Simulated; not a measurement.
# One shape, several levels: RbLi (SMILES [Li][Rb])

We compute a comparison of 6 runs (B3LYP/STO-3G, UMP2/STO-3G, CCSDT(Q)/STO-3G, CCSDT/STO-3G, CCSD(T)/STO-3G, UCCSD(T)/STO-3G) of RbLi. 

The results are computed with an electronic-structure code.

1 further run of the same task is left out (set aside as unsound or not needed).

### 1 The structure to begin with

The species is RbLi (2 atoms), meant as a singlet with charge 0. As SMILES, `[Li][Rb]`. The Rb2–Li1 distance was set to 6.301 Å, away from the relaxed value.

### 2 The energy at B3LYP/STO-3G (run 1)

Input file in.yaml:

```yaml
crystal:
  periodic: [false, false, false]
  atoms:
    - {symbol: Li, position_ang: [0.000000, 0.000000, -3.150330]}
    - {symbol: Rb, position_ang: [0.000000, 0.000000, 3.150370]}
basis:
  gaussian:
    orbitals: STO-3G
hamiltonian:
  xc: {name: B3LYP}
accuracy: high
```

Command:

```bash
$ dft run in.yaml --threads 1 --pin off --max-ram 2610MiB --events-out events.jsonl --progress --plain --runs-dir runs
```

The log of the run:

```text
Warning: RAYON_NUM_THREADS=1 ignored (pool sized by the plan → 1); use --threads N
Functional definition: B3LYP
  name "B3LYP"
  parameter a0 = 0.2
  parameter ax = 0.72
  parameter ac = 0.81
  exchange = (1 - a0 - ax)*slater_x + ax*b88_x + a0*exact_x
  correlation = (1 - ac)*vwn_rpa_c + ac*lyp_c
345 factors; integrals over basis functions are off by at most 4.5e-9 eV
mean field evaluation 1: about -79359.4599 eV, gradient 7.8e0 eV
mean field evaluation 2: about -79348.2459 eV, gradient 1.7e1 eV
mean field evaluation 4: about -79350.4612 eV, gradient 1.7e1 eV
mean field evaluation 8: about -79359.6478 eV, gradient 4.5e0 eV
mean field evaluation 16: about -79360.3519 eV, gradient 2.0e-8 eV
mean field -79360.35189967 eV, -2916.4391399342 hartree, gradient 3.1e-8 eV, S^2 0.000000; 0 other end points of the search recorded, 0 dependent functions left out
reference -79360.35193361 eV, -2916.4391411815 hartree; 20, 20 occupied and 7, 7 virtual orbitals, 345 factors
Total energy: -79360.35193361 eV, -2916.4391411815 hartree
```

Wall time 2.3 s (1 thread of Arm Neoverse V2, shared host); peak memory 0.12 GiB.

### 3 The energy at UMP2/STO-3G (run 2)

Input file job.yaml:

```yaml
basis:
  gaussian:
    orbitals: STO-3G
crystal:
  periodic: [false, false, false]
  atoms:
    - {symbol: Li, position_ang: [0.000000, 0.000000, -3.150330]}
    - {symbol: Rb, position_ang: [0.000000, 0.000000, 3.150370]}
total_charge: 0
magnetization:
  spin_polarized: true
  initial_magnetization: 0
correlation:
  method: mp2
  frozen_orbitals: {Li: 0, Rb: 14}
accuracy: high
```

Command:

```bash
$ dft run job.yaml --threads 1 --pin off --max-ram 2610MiB --events-out events.jsonl --progress --plain --runs-dir runs
```

The log of the run, cut to the lines that bear on the results:

```text
Warning: RAYON_NUM_THREADS=1 ignored (pool sized by the plan → 1); use --threads N
Functional definition: HF
  name "HF"
[...]
345 factors; integrals over basis functions are off by at most 4.5e-9 eV
[...]
mean field -79319.86461541 eV, -2914.9512596810 hartree, gradient 2.9e-9 eV, S^2 0.441615; 10 other end points of the search recorded, 0 dependent functions left out
14 core orbitals not correlated: weight in the atoms' cores, before any rotation towards them, 1.000 or more for the frozen orbitals, at most 0.000 for the correlated occupied ones
reference -79319.86461541 eV, -2914.9512596810 hartree; 6, 6 occupied and 7, 7 virtual orbitals, 345 factors
second order -0.69223401 eV of doubles, -0.00000000 eV of singles
Total energy: -79320.55684942 eV, -2914.9766988115 hartree
```

Run time: 0.66 s. Hardware: 1 thread of Arm Neoverse V2, shared host.

Runs 3 to 5 aren't shown in full; the table further down has their settings and results.

### 4 A single-point energy at UCCSD(T)/STO-3G (run 6)

Input file input.yaml:

```yaml
basis:
  gaussian: {orbitals: STO-3G}
crystal:
  periodic: [false, false, false]
  atoms:
    - symbol: Li
      position_ang: [0.000000, 0.000000, -3.150330]
    - symbol: Rb
      position_ang: [0.000000, 0.000000, 3.150370]
magnetization: {spin_polarized: true, initial_magnetization: 0}
correlation: {method: ccsd_t, frozen_orbitals: {Li: 0, Rb: 14}}
accuracy: high
scf: {omitted_lower_state_checks: [cluster_reference, increment]}
```

Command:

```bash
$ dft run input.yaml --threads 1 --pin off --max-ram 2610MiB --events-out events.jsonl --progress --plain --runs-dir runs
```

The log of the run, cut to the lines that bear on the results:

```text
Warning: RAYON_NUM_THREADS=1 ignored (pool sized by the plan → 1); use --threads N
Functional definition: HF
  name "HF"
[...]
345 factors; integrals over basis functions are off by at most 4.5e-9 eV
[...]
mean field -79319.86461541 eV, -2914.9512596810 hartree, gradient 2.9e-9 eV, S^2 0.441615; 10 other end points of the search recorded, 0 dependent functions left out
14 core orbitals not correlated: weight in the atoms' cores, before any rotation towards them, 1.000 or more for the frozen orbitals, at most 0.000 for the correlated occupied ones
reference -79319.86461541 eV, -2914.9512596810 hartree; 6, 6 occupied and 7, 7 virtual orbitals, 345 factors
second order -0.69223401 eV of doubles, -0.00000000 eV of singles
cycle   1  -0.91201506 eV  change   -2.2e-1 eV  update   8.2e-2
[...]
cycle  29  -1.47014085 eV  change  -6.2e-10 eV  update  5.5e-10
perturbative correction -0.00565131 eV, -0.0002076820 hartree
Total energy: -79321.34040758 eV, -2915.0054940428 hartree
Checks for a lower state left out: cluster_reference, increment
```

It took 0.9 s on 1 thread of Arm Neoverse V2, shared host.

### 5 Overview of the runs

```tsv
run	level	frozen core orbitals	energy (Eh)	wall time
1	B3LYP/STO-3G	–	-2916.439141	2.3 s
2	UMP2/STO-3G	14	-2914.976699	0.66 s
3	CCSDT(Q)/STO-3G	14	-2915.005516	0.64 s
4	CCSDT/STO-3G	14	-2915.005533	0.44 s
5	CCSD(T)/STO-3G	14	-2915.005496	0.26 s
6	UCCSD(T)/STO-3G	14	-2915.005494	0.9 s
```

### 6 Results

| quantity | value |
| --- | --- |
| run 6: total energy | -2915.00549 Eh |
| run 6: correlation energy (14 core orbitals frozen) | -54.2 mEh |
| run 6: (T) correction | -0.21 mEh |
| run 6: ⟨S²⟩ of the reference determinant | 0.442 |
| run 6: T1 diagnostic | 0.084 |

**Reading.** In runs 3, 4, 5 the log says that unrestricted orbitals would lower the reference, so the values rest on an unstable closed-shell determinant (other closed-shell runs at this shape may share the fault). In runs 1, 2, 3, 4, 5, 6 the basis is minimal, so the values are rough. In runs 1, 2, 3, 4, 5, 6 relativity is left out where basis or elements ask for it. Spin contamination of the reference: run 2 ⟨S²⟩ = 0.44, run 6 ⟨S²⟩ = 0.44. All runs together took 5.2 s, the longest 2.3 s.
